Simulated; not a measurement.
# Zr5TiN6: a closer look at a trial structure, part 4 of 4

The task, for Zr5TiN6: see whether it has a gap, which orbitals make up the states near it and how charge is shared, tighten the relaxation, test it by its phonons and repeat the electronic structure at other levels of theory.

DFT PBE, scalar-relativistic, plane waves, PAW.

**7. Level of theory: r2SCAN**

The input, input.yaml:

```yaml
crystal:
  lattice:
    - [3.2194776386, 0.0, 0.0]
    - [0.0, 3.2194776386, 0.0]
    - [0.0, 0.0, 13.6287632107]
  atoms:
    - { symbol: Zr, position: [0.0, 0.0, 0.831473227] }
    - { symbol: Zr, position: [0.5, 0.5, 0.0] }
    - { symbol: Zr, position: [0.0, 0.0, 0.168526773] }
    - { symbol: Zr, position: [0.5, 0.5, 0.3404038161] }
    - { symbol: Zr, position: [0.5, 0.5, 0.6595961839] }
    - { symbol: Ti, position: [0.0, 0.0, 0.5] }
    - { symbol: "N", position: [0.0, 0.0, 0.0] }
    - { symbol: "N", position: [0.5, 0.5, 0.1695675569] }
    - { symbol: "N", position: [0.0, 0.0, 0.3390782285] }
    - { symbol: "N", position: [0.5, 0.5, 0.5] }
    - { symbol: "N", position: [0.0, 0.0, 0.6609217715] }
    - { symbol: "N", position: [0.5, 0.5, 0.8304324431] }
basis:
  ecutwfc: 500
kpoints:
  mp_grid: { grid: [12, 12, 4] }
  band_path:
    path:
      - [[0.0, 0.0, 0.0], [0.0, 0.5, 0.0], [0.5, 0.5, 0.0], [0.0, 0.0, 0.0], [0.0, 0.0, 0.5], [0.0, 0.5, 0.5], [0.5, 0.5, 0.5], [0.0, 0.0, 0.5]]
      - [[0.0, 0.5, 0.0], [0.0, 0.5, 0.5]]
      - [[0.5, 0.5, 0.0], [0.5, 0.5, 0.5]]
    npoints: 10
hamiltonian:
  xc: r2scan
scf:
  occupations: { method: gaussian, width: 0.1 }
  n_extra_bands: 30
output:
  forces: true
  stress: true
  eigenvalues: true
  populations: true
  dos: { projected: true, de: 0.02, nscf_kmesh: { grid: [15, 15, 5] } }
  bader: false
  write_density: true
  write_potential: true
  elf: true
  volumetric_format: npy
```

Run with:

```sh
dft run input.yaml --threads 1 --pin off --max-ram 2560MiB --backend cpu --events-out ev --progress --plain --runs-dir out
```

The program printed:

```text
Warning: RAYON_NUM_THREADS=1 ignored (pool sized by the plan → 1); use --threads N
scf.n_extra_bands = 30 over 51 filled bands (N_el = 102.0): the run solves 81 bands
Engine: dft, aarch64-unknown-linux-gnu
Pseudopotentials: kind: paw
Pseudopotential: Zr, paw, valence charge 12, recommended cutoff 500 eV (meta_gga), Zr.paw
Pseudopotential: Ti, paw, valence charge 12, recommended cutoff 500 eV (meta_gga), Ti.paw
Pseudopotential: N, paw, valence charge 5, recommended cutoff 500 eV (meta_gga), N.paw
Functional definition: r2SCAN
  parameter k0 = 0.174
  parameter k1 = 0.065
  parameter a1 = 4.9479
  exchange = r2scan_x(k0 = k0, k1 = k1, a1 = a1)
  correlation = r2scan_c
Crystal: 12 atoms, lattice volume = 141.263 Å³
Basis set: ecut = 500 eV, 3573 PW (Γ), exchange–correlation on 96×96×400 points (64 copies of the dense FFT grid, shifted against one another)
Bands: 81, of which v1, the nominal top of the filled ones, is band 51 counted from 1 (50 counted from 0)
Symmetry: 16 space group operations
Space group: P4/mmm (ITA 123), of the structure as read, at distance tolerance 5.2e-5 Å
k-points: 84 of 576
Non-local potential: Zr, projectors of the file, l = 0: 3, l = 1: 2, l = 2: 2, l = 3: 2
Non-local potential: Ti, projectors of the file, l = 0: 3, l = 1: 2, l = 2: 3, l = 3: 1
Non-local potential: N, projectors of the file, l = 0: 2, l = 1: 2, l = 2: 1
PAW form: soft (Blöchl's): semilocal exchange-correlation on the pseudo side does not see the compensation charge
PAW frozen core: Zr, regenerated for the run's functional (the file was generated under x = pbe(κ = 0.804, μ = 0.2195149727645171), c = pbe(β = 0.06672455060314922))
PAW frozen core: Ti, regenerated for the run's functional (the file was generated under x = pbe(κ = 0.804, μ = 0.2195149727645171), c = pbe(β = 0.06672455060314922))
PAW frozen core: N, regenerated for the run's functional (the file was generated under x = pbe(κ = 0.804, μ = 0.2195149727645171), c = pbe(β = 0.06672455060314922))
PAW one-centre angular grid: Zr, 590 points (default); XC on 160 Gauss nodes
PAW one-centre angular grid: Ti, 590 points (default); XC on 160 Gauss nodes
PAW one-centre angular grid: N, 302 points (default); XC on 160 Gauss nodes
Initial density: superposition of atomic densities (neutral atoms: chi_scale 0, normalization atom), corrected by the library's trained network
Initial wavefunctions: pseudopotential atomic-orbital guess
Functional: x = r2scan, c = r2scan; τ floored in thin density (d = 2e-4 eV/Å³)
SCF iter   1: F=—  HF=-25810.926393 eV  |F-HF|=—  |Δ(HF+E_count)|=         —  Δρ=1.58e-2  dr2=7.35e-1  dr2_τ=7.14e-1  ethr=1.77e-3  ⟨swp⟩=5.0  Hψ=26230  notcnv=0  defer=589
preconditioner: auto → Kerker (q_TF=auto, 2.584 Å⁻¹)  [metal: Δε(μ)=0.010 eV  Ē_g=11.539 eV  σ=0.100 eV  W_gap=0.06  n_scr=38 (ndim 8)  ℏωp=23.0 eV  f_vac=0.000  D(μ)=3.38/eV (n_scr^D=20)]
SCF iter   2: F=—  HF=-25811.341189 eV  |F-HF|=—  |Δ(HF+E_count)|=   4.15e-1  Δρ=1.10e-2  dr2=3.22e-1  dr2_τ=1.77e-2  ethr=7.21e-4  ⟨swp⟩=2.8  Hψ=12224  notcnv=0  defer=1912
SCF iter   3: F=—  HF=-25811.326021 eV  |F-HF|=—  |Δ(HF+E_count)|=   1.52e-2  Δρ=5.23e-3  dr2=4.59e-2  dr2_τ=2.90e-3  ethr=3.16e-4  ⟨swp⟩=2.0  Hψ=5825  notcnv=0  defer=1912
SCF iter   4: F=—  HF=-25811.324810 eV  |F-HF|=—  |Δ(HF+E_count)|=   1.21e-3  Δρ=1.83e-3  dr2=4.23e-3  dr2_τ=2.57e-4  ethr=4.50e-5  ⟨swp⟩=2.1  Hψ=5873  notcnv=0  defer=1912
SCF iter   5: F=—  HF=-25811.325392 eV  |F-HF|=—  |Δ(HF+E_count)|=   5.82e-4  Δρ=6.28e-4  dr2=1.10e-3  dr2_τ=7.35e-5  ethr=4.15e-6  ⟨swp⟩=2.1  Hψ=6670  notcnv=0  defer=1912
SCF iter   6: F=—  HF=-25811.325431 eV  |F-HF|=—  |Δ(HF+E_count)|=   3.93e-5  Δρ=2.05e-4  dr2=2.20e-4  dr2_τ=2.45e-6  ethr=1.08e-6  ⟨swp⟩=2.0  Hψ=6493  notcnv=0  defer=1912
SCF iter   7: F=—  HF=-25811.325479 eV  |F-HF|=—  |Δ(HF+E_count)|=   4.75e-5  Δρ=8.63e-5  dr2=4.23e-5  dr2_τ=7.74e-7  ethr=2.16e-7  ⟨swp⟩=2.0  Hψ=6800  notcnv=0  defer=1912
SCF iter   8: F=—  HF=-25811.325476 eV  |F-HF|=—  |Δ(HF+E_count)|=   2.46e-6  Δρ=2.32e-5  dr2=2.41e-6  dr2_τ=8.90e-8  ethr=4.15e-8  ⟨swp⟩=1.0  Hψ=6804  notcnv=0  defer=1912
SCF iter   9: F=—  HF=-25811.325477 eV  |F-HF|=—  |Δ(HF+E_count)|=   1.87e-7  Δρ=6.67e-6  dr2=1.31e-7  dr2_τ=1.30e-8  ethr=2.36e-9  ⟨swp⟩=2.0  Hψ=6675  notcnv=0  defer=1912
SCF iter  10: F=-25811.325477 eV  HF=-25811.325477 eV  |F-HF|=6.55e-8  |Δ(HF+E_count)|=  8.08e-10  Δρ=3.10e-6  dr2=7.38e-8  dr2_τ=1.34e-9  ethr=9.80e-11  ⟨swp⟩=13.3  Hψ=44201  notcnv=0
SCF 1 converged in 10 iterations: F = -25811.325477 eV  dr2 = 7.38e-8
NSCF: frozen V_eff on 93 k-points
NSCF: frozen V_eff on 108 k-points
SCF converged after 10 iterations
Free energy (F): -25811.325477 eV
Harris-Foulkes:  -25811.325477 eV  (|F-HF|=6.55e-8)
Internal energy: -25811.306675 eV  (E = F + TS)
E sigma→0 (E₀):  -25811.316076 eV
Entropy (-TS):   -0.018802 eV (-1.567 meV/atom)
Fermi energy:    17.570662 eV
--- Per-component energies (eV) ---
  E_band       = -317.814149
  E_kinetic    = 2742.786887
  E_local      = -4012.469119  (includes V_loc(G=0)·N_el)
  E_nonlocal   = 662.084508
  E_hartree    = 1299.125340
  E_xc         = -1243.813733
  E_vxc        = -1714.064818  (∫ρ·V_xc dr)
  E_paw        = -16679.401925  (= ΣΔE_a)
  E_vpaw       = -694.431292  (= ΣTr[D̂ρ^β])
  E_aug_tail   = 0.000238  (compensation charges beyond the density's cutoff)
  E_vtau       = 100.023400  (kinetic-family band-sum trace: ∫τ·v_τ [+ j·A + Jᵃ·Aᵃ] dr)
  E_ewald      = -8578.364319
  E_core_change = -1.254553  (= ΣΔE_core)
  E_smearing   = -0.018802  (= −TS)
  E_closure    = 0.000000  (closes the sum)
  Σ components = -25811.325477   (vs F -25811.325477, Δ=0.00e0)
--- Forces (eV/Å), atoms counted from 1 ---
  atom   1  Zr     0.00000000     0.00000000     0.02831754
  atom   2  Zr     0.00000000    -0.00000000     0.00000000
  atom   3  Zr    -0.00000000     0.00000000    -0.02831754
  atom   4  Zr     0.00000000     0.00000000     0.09010224
  atom   5  Zr     0.00000000     0.00000000    -0.09010224
  atom   6  Ti    -0.00000000     0.00000000     0.00000000
  atom   7  N     -0.00000000    -0.00000000     0.00000000
  atom   8  N      0.00000000     0.00000000     0.02208414
  atom   9  N      0.00000000     0.00000000    -0.02306418
  atom  10  N      0.00000000     0.00000000     0.00000000
  atom  11  N      0.00000000     0.00000000     0.02306418
  atom  12  N      0.00000000     0.00000000    -0.02208414
  max |Σ_I F_I| component: 1.91e-29 eV/Å
--- Stress (GPa, compression-positive) ---
       -1.601589       0.000000       0.000000
        0.000000      -1.601589       0.000000
        0.000000       0.000000      -1.654386
  P = ⅓ Tr σ = -1.6192 GPa (-16.192 kbar)
--- Band table (eV; the first three rows and the last of 84) ---
  k-point 0: bands = ["-42.8826", "-33.8815", "-33.8430", "-33.7536", "-33.7254", "-33.7020", "-18.0637", "-18.0486", "-18.0486", "-11.7065", "-11.5777", "-11.2929", "-11.1311", "-11.1260", "-11.1260", "-11.0506", "-11.0506", "-10.9383", "-10.9383", "-10.8840", "-10.8754", "-10.8754", "-10.8169", "-10.8169", "0.0870", "0.6208", "0.6411", "0.6794", "0.8935", "1.1839", "11.3379", "11.3853", "11.9161", "12.1243", "12.4722", "13.7886", "13.7886", "13.9181", "13.9181", "13.9604", "13.9604", "14.0719", "14.0719", "14.0736", "14.0736", "14.1131", "14.6461", "14.6475", "14.6475", "14.6700", "14.8151", "16.0727", "16.2697", "17.1263", "17.1263", "17.1676", "18.2396", "18.5332", "18.5332", "18.7657", "19.2446", "19.2446", "19.4585", "19.7520", "20.2465", "20.2711", "20.5533", "20.7101", "20.7101", "20.9475", "21.0032", "21.0527", "21.6364", "21.6364", "21.8651", "21.9970", "21.9970", "22.2634", "22.5378", "23.8684", "23.9777"]
  k-point 1: bands = ["-42.8826", "-33.8815", "-33.8430", "-33.7536", "-33.7255", "-33.7020", "-18.0637", "-18.0486", "-18.0486", "-11.7112", "-11.5637", "-11.3207", "-11.1261", "-11.1261", "-11.1053", "-11.0506", "-11.0506", "-10.9384", "-10.9384", "-10.8914", "-10.8753", "-10.8753", "-10.8169", "-10.8169", "0.1333", "0.4486", "0.6598", "0.8080", "0.8640", "1.1936", "11.1714", "11.4812", "11.6990", "12.3483", "12.7612", "13.7820", "13.7820", "13.8987", "13.8987", "13.9477", "13.9477", "14.0384", "14.0384", "14.1384", "14.2015", "14.2015", "14.3159", "14.5056", "14.5742", "14.5742", "15.0460", "15.7717", "16.5492", "17.0965", "17.2644", "17.2644", "18.2077", "18.2077", "18.2398", "18.9635", "19.4456", "19.5233", "19.5233", "19.7892", "20.2093", "20.2288", "20.6049", "20.6831", "20.6831", "20.9332", "21.1032", "21.1615", "21.5170", "21.5170", "21.7875", "22.0677", "22.0677", "22.1973", "22.6173", "22.8549", "24.9630"]
  k-point 2: bands = ["-42.8826", "-33.8815", "-33.8430", "-33.7535", "-33.7255", "-33.7020", "-18.0637", "-18.0486", "-18.0486", "-11.7154", "-11.5485", "-11.3459", "-11.1261", "-11.1261", "-11.0825", "-11.0505", "-11.0505", "-10.9385", "-10.9385", "-10.8999", "-10.8752", "-10.8752", "-10.8169", "-10.8169", "0.2514", "0.2752", "0.6840", "0.8205", "0.8761", "1.2015", "11.1697", "11.2370", "12.0229", "12.1026", "13.5366", "13.6122", "13.7771", "13.7771", "13.8675", "13.8675", "13.9779", "13.9779", "14.0125", "14.0125", "14.1749", "14.3533", "14.3533", "14.4040", "14.4372", "14.4372", "15.3285", "15.4572", "16.7855", "16.9563", "17.5110", "17.5110", "17.8489", "17.8489", "18.2399", "19.1575", "19.4343", "19.7432", "19.7432", "19.8314", "20.1503", "20.2048", "20.6413", "20.6413", "20.6500", "20.9161", "21.2386", "21.4171", "21.4171", "21.4797", "21.6975", "21.8529", "22.1165", "22.1165", "22.4167", "22.6784", "25.5724"]
  k-point 83: bands = ["-42.8572", "-33.7166", "-33.7162", "-33.6619", "-33.6401", "-33.6394", "-18.1780", "-18.1780", "-18.0312", "-11.7163", "-11.7163", "-11.5971", "-11.5971", "-11.4406", "-11.4406", "-11.3275", "-11.3275", "-11.2517", "-11.2265", "-11.2265", "-11.2155", "-11.2146", "-11.1614", "-11.1414", "0.6690", "0.7362", "0.7684", "0.9207", "1.0959", "1.6370", "11.7437", "11.7437", "11.7664", "11.7798", "12.5543", "12.5543", "12.5769", "12.5769", "12.6320", "12.6320", "13.1610", "13.1610", "13.2108", "13.3021", "13.3759", "13.3759", "13.3798", "13.5901", "15.3594", "15.3594", "15.4135", "15.4135", "18.3885", "18.3885", "18.8711", "18.8711", "19.2845", "19.5155", "19.9198", "20.7979", "20.7979", "21.6289", "21.7110", "21.7110", "21.7851", "22.2116", "22.2752", "22.2806", "22.3021", "22.3335", "22.3419", "22.5483", "22.6413", "22.8682", "22.9072", "22.9940", "23.2463", "24.0150", "27.2565", "27.4326", "27.4326"]
--- Löwdin populations: 12 sites ---
  site symbol       q [e]
     0     Zr     11.1668
     1     Zr     11.1848
     2     Zr     11.1668
     3     Zr     11.1666
     4     Zr     11.1666
     5     Ti     11.0476
     6      N      5.7548
     7      N      5.7735
     8      N      5.7889
     9      N      5.8249
    10      N      5.7889
    11      N      5.7735
  spilling = 0.003883 (of n_electrons = 102.000000)
```

Run time: 4.9 min. Hardware: 1 thread of Arm Neoverse V2, shared host; peak memory 1.4 GiB.

Site by site:

```csv
atom,Löwdin electrons
Zr1,11.17
Zr2,11.18
Zr3,11.17
Zr4,11.17
Zr5,11.17
Ti6,11.05
N7,5.75
N8,5.77
N9,5.79
N10,5.82
N11,5.79
N12,5.77
```

The Löwdin counts miss 0.40 of the 102 electrons, which the atomic orbitals do not span, so they are no charges.

bands.tsv at the labelled points (eV, zero at the Fermi level; the bands nearest the Fermi level):

```
point  band 49  band 50  band 51  band 52  band 53  band 54  band 55  band 56
    Γ    -2.92    -2.90    -2.76    -1.50    -1.30    -0.44    -0.44    -0.40
    X     0.85     1.01     1.26     1.88     2.01     2.04     2.27     2.50
    M    -3.37    -3.37    -0.79    -0.79    -0.48    -0.48     1.71     1.93
    Γ    -2.92    -2.90    -2.76    -1.50    -1.30    -0.44    -0.44    -0.40
    Z    -3.13    -3.13    -2.24    -2.11    -0.79    -0.61    -0.06    -0.06
    R     0.87     0.93     1.23     1.79     1.84     2.02     2.17     2.27
    A    -2.21    -2.21    -2.16    -2.16     0.82     0.82     1.30     1.30
    Z    -3.13    -3.13    -2.24    -2.11    -0.79    -0.61    -0.06    -0.06
    X     0.85     1.01     1.26     1.88     2.01     2.04     2.27     2.50
    R     0.87     0.93     1.23     1.79     1.84     2.02     2.17     2.27
    M    -3.37    -3.37    -0.79    -0.79    -0.48    -0.48     1.71     1.93
    A    -2.21    -2.21    -2.16    -2.16     0.82     0.82     1.30     1.30
```

Counts of states by energy window (eV from the Fermi level), total and by projection:

```
from  to  total  Zr 4d  Ti 3d   N 2p
  -8  -7   2.67   0.76   0.07   1.44
  -7  -6   6.63   1.57   0.16   4.04
  -6  -5  15.62   4.02   0.54  10.32
  -5  -4   8.95   1.90   0.56   6.14
  -4  -3   2.11   0.31   0.07   1.66
  -3  -2   0.73   0.43   0.08   0.20
  -2  -1   1.84   1.12   0.28   0.39
  -1   0   3.38   1.94   0.79   0.55
   0   1   5.63   2.74   1.90   0.79
   1   2   6.48   3.34   2.15   0.73
   2   3   9.36   6.06   1.71   1.18
   3   4  11.20   8.28   0.94   1.42
   4   5   7.98   5.67   0.34   0.85
   5   6   7.11   3.71   0.09   0.99
```

A further 60 or so states lie below the table's range.

Density in a lattice plane of the grid's cell (edges 3.22 and 13.63 Å, at 0.000 of the third edge), which holds Zr and Ti and N.

Ten even steps from ' ' (0.11 e/Å³) to '@' (10.01 e/Å³):
```
..          
            
--::      ::
--::      ::
            
..          
--..      ..
            
::          
@@==      ==
::          
            
--..      ..
..          
            
--::      ::
--::      ::
            
..          
--..      ..
```
Columns run along the first of these edges and rows up along the second, over one cell in 6 and 20 even steps from the bottom left corner. Atoms in the plane (fractional): Zr at (0.00, 0.83), Zr at (0.00, 0.17), Ti at (0.00, 0.50), N at (0.00, 0.00), N at (0.00, 0.34), N at (0.00, 0.66).

ELF in the same plane.

Ten even steps from ' ' (0.00) to '@' (0.80):
```
@@@@==::==@@
==::..::..::
==@@::..::@@
%%@@::..::@@
::....::....
@@@@++..++@@
..@@**..**@@
%%##--..--##
**--......--
  ##......##
**--......--
%%##--..--##
..@@**..**@@
@@@@++..++@@
::....::....
%%@@::..::@@
==@@::..::@@
==::..::..::
@@@@==::==@@
  @@**..**@@
```
Columns run along the first of these edges and rows up along the second, over one cell in 6 and 20 even steps from the bottom left corner. Atoms in the plane (fractional): Zr at (0.00, 0.83), Zr at (0.00, 0.17), Ti at (0.00, 0.50), N at (0.00, 0.00), N at (0.00, 0.34), N at (0.00, 0.66).

Both are smooth fields of the valence electrons: close to the nuclei they are not physical.

Maxima of ELF outside the ion cores: 0.82 in the shell around N, 0.6 Å from N.

**8. Comparison of the levels of theory**

```csv
level,gap (eV),pressure (GPa),CPU time,against the first
PBE,0.00,0.0,2.6 min,× 1
r2SCAN,0.00,-1.6,4.9 min,× 1.9
```

All at the geometry relaxed with the first.

**9. Summary of results**

This closing draws on all 4 parts.

```
                          quantity                 value
                               gap          none (metal)
         states at the Fermi level  4.58 per eV per cell
                      gap (r2SCAN)          none (metal)
states at the Fermi level (r2SCAN)  4.44 per eV per cell
```

What this shows: Bands cross the Fermi level: a metal at this level of theory. Of the projected weight within 0.25 eV of the Fermi level, the largest part is Zr 4d (55 %) and Ti 3d (26 %). All levels find a metal. At this fixed cell r2SCAN gives -1.6 GPa, so it would relax to a smaller volume.
